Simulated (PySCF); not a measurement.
# HF/STO-3G run of CH5BN2 (SMILES B1NCN1)

What is the vertical ionisation energy of CH5BN2 at HF/STO-3G? 

The calculation is run with PySCF 2.14.0.

## (1) The structure to begin with

CH5BN2: 9 atoms, total charge 0, spin state singlet. As SMILES, `B1NCN1`. The shape is that of a PBE0-D4/def2-TZVP optimisation.

Bond lengths: B1–N2 1.430 Å, N2–C3 1.458 Å, B1–N4 1.430 Å, C3–N4 1.458 Å, B1–H5 1.191 Å, N2–H6 1.003 Å, C3–H7 1.097 Å, C3–H8 1.097 Å, N4–H9 1.003 Å. Some angles: B1–N2–C3 88.7°, N2–B1–N4 92.5°, N2–C3–N4 90.2°, B1–N4–C3 88.7°, B1–N2–H6 135.4°, C3–N2–H6 124.3°, N2–B1–H5 133.7°, N4–B1–H5 133.8°, N2–C3–H7 113.7°, N2–C3–H8 114.4°.

## (2) A single-point energy at HF/STO-3G

Contents of input.py:

```python
from pyscf import gto, scf

mol = gto.M(
    atom=[
    ('B', (-0.538100, 0.903800, -0.424200)),
    ('N', (0.763900, 0.350100, -0.630900)),
    ('C', (0.430100, -0.702400, 0.322000)),
    ('N', (-0.891500, -0.116200, 0.513500)),
    ('H', (-1.109600, 1.851900, -0.864600)),
    ('H', (1.686500, 0.722000, -0.761500)),
    ('H', (0.420000, -1.707100, -0.117100)),
    ('H', (1.046900, -0.704100, 1.228600)),
    ('H', (-1.719800, -0.644400, 0.717000)),
],
    verbose=3,
    spin=0,
    charge=0,
    basis='sto-3g',
    max_memory=1860,
)

mf = scf.RHF(mol)
mf.conv_tol = 1e-10
mf.kernel()
if not mf.converged:
    mf = mf.newton().run(mf.mo_coeff, mf.mo_occ)

etot = mf.e_tot
print('E = %.10f Eh' % etot)
```

Command:

```console
$ OMP_NUM_THREADS=1 python input.py
```

What it wrote:

```text
converged SCF energy = -172.197641486466
E = -172.1976414865 Eh
```

It took 0.64 s on 1 thread of Arm Neoverse V1, shared host; peak memory 0.099 GiB.

## (3) The doublet cation, same level

Contents of calc.py:

```python
from pyscf import gto

molecule = gto.M(
    atom='''
B   -0.538100   0.903800  -0.424200
N    0.763900   0.350100  -0.630900
C    0.430100  -0.702400   0.322000
N   -0.891500  -0.116200   0.513500
H   -1.109600   1.851900  -0.864600
H    1.686500   0.722000  -0.761500
H    0.420000  -1.707100  -0.117100
H    1.046900  -0.704100   1.228600
H   -1.719800  -0.644400   0.717000
''',
    max_memory=1860,
    spin=1,
    verbose=3,
    charge=1,
    basis='sto-3g',
)

mf = molecule.UHF()
mf.conv_tol = 1e-10
mf.kernel()
if not mf.converged:
    mf = mf.newton().run(mf.mo_coeff, mf.mo_occ)

energy = mf.e_tot
print('E(%s) = %.9f' % ('HF', energy))
```

Command:

```console
$ OMP_NUM_THREADS=1 python calc.py
```

What it wrote:

```text
converged SCF energy = -171.967822802995  <S^2> = 0.94763495  2S+1 = 2.1887302
E(HF) = -171.967822803
```

It took 0.82 s on 1 thread of Arm Neoverse V1, shared host; peak memory 0.12 GiB.

## (4) Outcome

At HF/STO-3G:

```
                                          quantity          value
                      singlet CH5BN2: total energy  -172.19764 Eh
                     singlet CH5BN2: dipole moment         1.03 D
                       singlet CH5BN2: HOMO energy       -8.27 eV
                       singlet CH5BN2: LUMO energy        9.58 eV
                     singlet CH5BN2: HOMO–LUMO gap       17.86 eV
                      doublet cation: total energy  -171.96782 Eh
doublet cation: HOMO energy (highest over α and β)      -14.76 eV
 doublet cation: LUMO energy (lowest over α and β)       -4.24 eV
                              doublet cation: ⟨S²⟩          0.948
vertical ionisation energy (to the doublet cation)       6.254 eV
```

Removing an electron at fixed nuclei costs 6.25 eV (144 kcal/mol). The negative HOMO energy of the first species, 8.27 eV, lies 2.02 eV above that difference. In a minimal basis such a difference can be off by several eV, whatever the method. Mulliken charges (singlet CH5BN2) run from -0.45 on N2 to +0.41 on B1; they depend strongly on the basis. ⟨S²⟩ (doublet cation) is 0.95 where a pure doublet has 0.75: the reference is spin-contaminated.
